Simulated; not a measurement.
# YbAg: energy over volume and cell shape, part 2 of 2

Aim: map the energy of YbAg (Pm-3m, No. 221; 2 atoms in the cell) over two coordinates, and find its wells, ridges and stiffness.

DFT PBEsol, scalar-relativistic, plane waves, PAW. Earlier steps stand in the parts before.

**7. Grid point (19.22 Å³, 1.000)**

Input file input.yaml:

```yaml
crystal:
  lattice:
    - [3.374960219, 0.0, 0.0]
    - [0.0, 3.374960219, 0.0]
    - [0.0, 0.0, 3.374960219]
  atoms:
    - { symbol: Yb, position: [0.0, 0.0, 0.0] }
    - { symbol: Ag, position: [0.5, 0.5, 0.5] }
basis:
  ecutwfc: 420
kpoints:
  mp_grid: { grid: [14, 14, 14] }
hamiltonian:
  xc: pbesol
scf:
  occupations: { method: gaussian, width: 0.15 }
output:
  forces: true
  stress: true
  eigenvalues: true
```

Run with:

```
dft run input.yaml --threads 2 --pin off --max-ram 5120MiB --backend cpu --events-out ev --progress --plain --runs-dir out
```

Output, shortened:

```text
[...]
SCF converged after 8 iterations
Free energy (F): -21199.120010 eV
[...]
E sigma→0 (E₀):  -21199.107444 eV
Entropy (-TS):   -0.025131 eV (-12.566 meV/atom)
Fermi energy:    18.389384 eV
[...]
--- Forces (eV/Å), atoms counted from 1 ---
  atom   1  Yb    -0.00000000     0.00000000     0.00000000
  atom   2  Ag     0.00000000    -0.00000000    -0.00000000
[...]
--- Stress (GPa, compression-positive) ---
       14.938730       0.000000       0.000000
        0.000000      14.938730       0.000000
        0.000000       0.000000      14.938730
  P = ⅓ Tr σ = 14.9387 GPa (149.387 kbar)
--- Band table (eV; the first three rows and the last of 120) ---
  k-point 0: bands = ["-74.4974", "-37.9743", "-37.9743", "-37.9743", "-32.9601", "-5.1481", "-5.1481", "-5.1481", "10.9835", "12.0943", "12.0943", "13.2576", "13.2576", "13.2576", "17.9528", "17.9528", "17.9528", "17.9730", "17.9730", "17.9730", "18.0300", "20.1621", "20.1621", [...]
[...]
```

It took 3.5 s on 2 threads of Arm Neoverse V1, shared host; peak memory 0.39 GiB.

On the map this point reads 144 meV/atom.

**8. Grid point (19.22 Å³, 0.870)**

input.yaml: that of step 7 with these lines changed.

```diff
@@ -2,5 +2,5 @@
   lattice:
-    - [3.374960219, 0.0, 0.0]
-    - [0.0, 3.374960219, 0.0]
-    - [0.0, 0.0, 3.374960219]
+    - [3.5350505774, 0.0, 0.0]
+    - [0.0, 3.5350505774, 0.0]
+    - [0.0, 0.0, 3.0762010125]
   atoms:
```

Run with:

```
dft run input.yaml --threads 2 --pin off --max-ram 5120MiB --backend cpu --events-out ev --progress --plain --runs-dir out
```

Output, shortened:

```text
[...]
SCF converged after 8 iterations
Free energy (F): -21199.074877 eV
[...]
E sigma→0 (E₀):  -21199.064781 eV
Entropy (-TS):   -0.020191 eV (-10.095 meV/atom)
Fermi energy:    18.389865 eV
[...]
--- Forces (eV/Å), atoms counted from 1 ---
  atom   1  Yb     0.00000000     0.00000000     0.00000000
  atom   2  Ag     0.00000000    -0.00000000    -0.00000000
[...]
--- Stress (GPa, compression-positive) ---
       12.530308      -0.000000      -0.000000
       -0.000000      12.530308      -0.000000
       -0.000000      -0.000000      17.927316
  P = ⅓ Tr σ = 14.3293 GPa (143.293 kbar)
--- Band table (eV; the first three rows and the last of 288) ---
  k-point 0: bands = ["-74.4877", "-37.9802", "-37.9802", "-37.9239", "-33.0000", "-5.2370", "-5.2370", "-4.9867", "10.9796", "12.0654", "12.0951", "13.0256", "13.4553", "13.4553", "17.8601", "17.8601", "17.9738", "17.9760", "17.9760", "17.9779", "18.0144", "19.6961", "20.2997", [...]
[...]
```

Wall time 8.9 s (2 threads of Arm Neoverse V1, shared host); peak memory 0.49 GiB.

That is 167 meV/atom from the zero.

**9. The run at (20.44 Å³, 1.000)**

input.yaml: that of step 8 with these lines changed.

```diff
@@ -2,5 +2,5 @@
   lattice:
-    - [3.5350505774, 0.0, 0.0]
-    - [0.0, 3.5350505774, 0.0]
-    - [0.0, 0.0, 3.0762010125]
+    - [3.4449621914, 0.0, 0.0]
+    - [0.0, 3.4449621914, 0.0]
+    - [0.0, 0.0, 3.4449621914]
   atoms:
```

Run with:

```
dft run input.yaml --threads 2 --pin off --max-ram 5120MiB --backend cpu --events-out ev --progress --plain --runs-dir out
```

Output, shortened:

```text
[...]
SCF converged after 8 iterations
Free energy (F): -21199.294666 eV
[...]
E sigma→0 (E₀):  -21199.281144 eV
Entropy (-TS):   -0.027046 eV (-13.523 meV/atom)
Fermi energy:    17.096747 eV
[...]
--- Forces (eV/Å), atoms counted from 1 ---
  atom   1  Yb    -0.00000000     0.00000000    -0.00000000
  atom   2  Ag     0.00000000     0.00000000     0.00000000
[...]
--- Stress (GPa, compression-positive) ---
        8.330378       0.000000       0.000000
        0.000000       8.330378       0.000000
        0.000000       0.000000       8.330378
  P = ⅓ Tr σ = 8.3304 GPa (83.304 kbar)
--- Band table (eV; the first three rows and the last of 120) ---
  k-point 0: bands = ["-75.5973", "-39.0741", "-39.0741", "-39.0741", "-34.2628", "-6.4701", "-6.4701", "-6.4701", "9.9797", "11.1341", "11.1341", "12.1581", "12.1581", "12.1581", "16.6944", "16.6944", "16.6944", "16.7108", "16.7108", "16.7108", "16.7614", "18.8909", "18.8909", "23.9413", [...]
[...]
```

It took 3.9 s on 2 threads of Arm Neoverse V1, shared host; peak memory 0.4 GiB.

That is 57 meV/atom from the zero.

**10. Point (19.22 Å³, 0.933)**

input.yaml: that of step 9 with these lines changed.

```diff
@@ -2,5 +2,5 @@
   lattice:
-    - [3.4449621914, 0.0, 0.0]
-    - [0.0, 3.4449621914, 0.0]
-    - [0.0, 0.0, 3.4449621914]
+    - [3.4541337139, 0.0, 0.0]
+    - [0.0, 3.4541337139, 0.0]
+    - [0.0, 0.0, 3.2220159284]
   atoms:
```

Run with:

```
dft run input.yaml --threads 2 --pin off --max-ram 5120MiB --backend cpu --events-out ev --progress --plain --runs-dir out
```

Output, shortened:

```text
Warning: RAYON_NUM_THREADS=2 ignored (pool sized by the plan → 2); use --threads N
[...]
Pseudopotentials: kind: paw
Pseudopotential: Yb, paw, valence charge 24, recommended cutoff 420 eV (normal), Yb.paw
Pseudopotential: Ag, paw, valence charge 19, recommended cutoff 420 eV (normal), Ag.paw
Functional definition: PBEsol
[...]
Crystal: 2 atoms, lattice volume = 38.442 Å³
Basis set: ecut = 420 eV, 735 PW (Γ), exchange–correlation on 48×48×48 points (8 copies of the dense FFT grid, shifted against one another)
Bands: 26, of which v1, the nominal top of the filled ones, is band 22 counted from 1 (21 counted from 0)
Symmetry: 16 space group operations
Space group: P4/mmm (ITA 123), of the structure as read, at distance tolerance 3.4e-5 Å
k-points: 288 of 2744
[...]
SCF iter   1: F=—  HF=-21199.120739 eV  |F-HF|=—  |Δ(HF+E_count)|=         —  Δρ=9.97e-3  dr2=4.06e-2  ethr=1.77e-3  ⟨swp⟩=5.3  Hψ=34744  notcnv=0
[...]
SCF iter   8: F=-21199.113071 eV  HF=-21199.113071 eV  |F-HF|=4.47e-8  |Δ(HF+E_count)|=   6.31e-8  Δρ=1.14e-5  dr2=4.07e-8  ethr=2.33e-10  ⟨swp⟩=7.0  Hψ=38324  notcnv=0
[...]
SCF converged after 8 iterations
Free energy (F): -21199.113071 eV
[...]
E sigma→0 (E₀):  -21199.102372 eV
Entropy (-TS):   -0.021399 eV (-10.699 meV/atom)
Fermi energy:    18.397929 eV
[...]
--- Forces (eV/Å), atoms counted from 1 ---
  atom   1  Yb     0.00000000     0.00000000     0.00000000
  atom   2  Ag     0.00000000    -0.00000000    -0.00000000
[...]
--- Stress (GPa, compression-positive) ---
       14.173392      -0.000000      -0.000000
       -0.000000      14.173392      -0.000000
       -0.000000      -0.000000      15.725010
  P = ⅓ Tr σ = 14.6906 GPa (146.906 kbar)
--- Band table (eV; the first three rows and the last of 288) ---
  k-point 0: bands = ["-74.4978", "-37.9824", "-37.9824", "-37.9570", "-32.9624", "-5.1809", "-5.1809", "-5.0689", "10.9824", "12.0878", "12.0911", "13.1351", "13.3359", "13.3359", "17.9282", "17.9282", "17.9806", "17.9868", "17.9868", "17.9889", "18.0362", "19.9807", "20.2604", [...]
[...]
```

Wall time 7.9 s (2 threads of Arm Neoverse V1, shared host); peak memory 0.49 GiB.

Energy on the map's scale: 148 meV/atom.

**11. Point (22.88 Å³, 1.072)**

input.yaml: that of step 10 with these lines changed.

```diff
@@ -2,5 +2,5 @@
   lattice:
-    - [3.4541337139, 0.0, 0.0]
-    - [0.0, 3.4541337139, 0.0]
-    - [0.0, 0.0, 3.2220159284]
+    - [3.4949952075, 0.0, 0.0]
+    - [0.0, 3.4949952075, 0.0]
+    - [0.0, 0.0, 3.7466348624]
   atoms:
```

Run with:

```
dft run input.yaml --threads 2 --pin off --max-ram 5120MiB --backend cpu --events-out ev --progress --plain --runs-dir out
```

Output, shortened:

```text
Warning: RAYON_NUM_THREADS=2 ignored (pool sized by the plan → 2); use --threads N
[...]
Pseudopotentials: kind: paw
Pseudopotential: Yb, paw, valence charge 24, recommended cutoff 420 eV (normal), Yb.paw
Pseudopotential: Ag, paw, valence charge 19, recommended cutoff 420 eV (normal), Ag.paw
Functional definition: PBEsol
[...]
Crystal: 2 atoms, lattice volume = 45.765 Å³
Basis set: ecut = 420 eV, 913 PW (Γ), exchange–correlation on 48×48×54 points (8 copies of the dense FFT grid, shifted against one another)
Bands: 26, of which v1, the nominal top of the filled ones, is band 22 counted from 1 (21 counted from 0)
Symmetry: 16 space group operations
Space group: P4/mmm (ITA 123), of the structure as read, at distance tolerance 3.6e-5 Å
k-points: 288 of 2744
[...]
SCF iter   1: F=—  HF=-21199.403635 eV  |F-HF|=—  |Δ(HF+E_count)|=         —  Δρ=9.41e-3  dr2=4.54e-2  ethr=1.77e-3  ⟨swp⟩=5.2  Hψ=33868  notcnv=0
[...]
SCF iter   8: F=-21199.394650 eV  HF=-21199.394650 eV  |F-HF|=4.30e-8  |Δ(HF+E_count)|=   2.29e-7  Δρ=1.24e-5  dr2=6.97e-8  ethr=2.33e-10  ⟨swp⟩=7.8  Hψ=40611  notcnv=0
[...]
SCF converged after 8 iterations
Free energy (F): -21199.394650 eV
[...]
E sigma→0 (E₀):  -21199.380463 eV
Entropy (-TS):   -0.028374 eV (-14.187 meV/atom)
Fermi energy:    14.950897 eV
[...]
--- Forces (eV/Å), atoms counted from 1 ---
  atom   1  Yb    -0.00000000    -0.00000000     0.00000000
  atom   2  Ag     0.00000000     0.00000000     0.00000000
[...]
--- Stress (GPa, compression-positive) ---
        0.612805       0.000000       0.000000
        0.000000       0.612805       0.000000
        0.000000       0.000000      -1.358336
  P = ⅓ Tr σ = -0.0442 GPa (-0.442 kbar)
--- Band table (eV; the first three rows and the last of 288) ---
  k-point 0: bands = ["-77.4390", "-40.9313", "-40.9106", "-40.9106", "-36.4688", "-8.7411", "-8.6871", "-8.6871", "8.3269", "9.4957", "9.5014", "10.2749", "10.2749", "10.4028", "14.5696", "14.5823", "14.5834", "14.5834", "14.6109", "14.6109", "14.6390", "16.6537", "16.7688", "20.2862", [...]
[...]
```

Wall time 9.3 s (2 threads of Arm Neoverse V1, shared host); peak memory 0.52 GiB.

Energy on the map's scale: 7 meV/atom.

**12. Energy over the grid**

63 points were computed. Energies in meV/atom, from the relaxed crystal:

| c/a of the conventional cell ↓, volume per atom (Å³) → | 19.22 | 20.44 | 21.66 | 22.88 | 24.10 | 25.32 | 26.54 |
| --- | --- | --- | --- | --- | --- | --- | --- |
| 1.518 | 274 | 217 | 194 | 195 | 214 | 245 | 286 |
| 1.416 | 232 | 168 | 139 | 136 | 152 | 182 | 222 |
| 1.321 | 200 | 128 | 94 | 87 | 101 | 130 | 169 |
| 1.232 | 175 | 96 | 59 | 50 | 63 | 91 | 131 |
| 1.149 | 158 | 76 | 35 | 24 | 35 | 63 | 102 |
| 1.072 | 148 | 62 | 19 | 7 | 17 | 44 | 83 |
| 1.000 | 144 | 57 | 13 | 0 | 10 | 37 | 76 |
| 0.933 | 148 | 62 | 19 | 7 | 18 | 45 | 84 |
| 0.870 | 167 | 83 | 42 | 30 | 41 | 68 | 107 |

The pressure (GPa) at each point:

```csv
"c/a of the conventional cell ↓, volume per atom (Å³) →",19.22,20.44,21.66,22.88,24.10,25.32,26.54
1.518,10.2,5.0,1.3,−1.4,−3.4,−4.8,−5.8
1.416,11.3,5.9,1.9,−1.0,−3.1,−4.6,−5.8
1.321,12.6,6.7,2.4,−0.7,−2.9,−4.5,−5.7
1.232,13.5,7.3,2.8,−0.5,−2.8,−4.5,−5.7
1.149,14.2,7.8,3.2,−0.2,−2.6,−4.4,−5.7
1.072,14.7,8.2,3.4,0.0,−2.6,−4.4,−5.7
1.000,14.9,8.3,3.5,0.0,−2.5,−4.4,−5.7
0.933,14.7,8.1,3.4,−0.1,−2.6,−4.4,−5.7
0.870,14.3,7.9,3.3,−0.1,−2.6,−4.4,−5.7
```

**13. Results**

The summary covers parts 1 to 2.

```
              quantity                                                                            value
          lowest point                                                    (22.88 Å³, 1.000), 0 meV/atom
highest computed point                                 (26.54 Å³, 1.518), 286 meV/atom above the lowest
        pressure (GPa)  −5.8 at (26.54 Å³, 1.518) to 14.9 at (19.22 Å³, 1.000); 0.0 at the lowest point
   time for all points                                                 10 min on 2 threads, shared host
```

In words: The lowest computed point is at (22.88 Å³, 1.000), which is the relaxed crystal itself. The grid shows no other well, apart from its symmetry copies. The highest computed point, (26.54 Å³, 1.518), lies 286 meV/atom above the lowest. Round the minimum the two coordinates are nearly uncoupled. Spin-orbit coupling is left out for Yb.
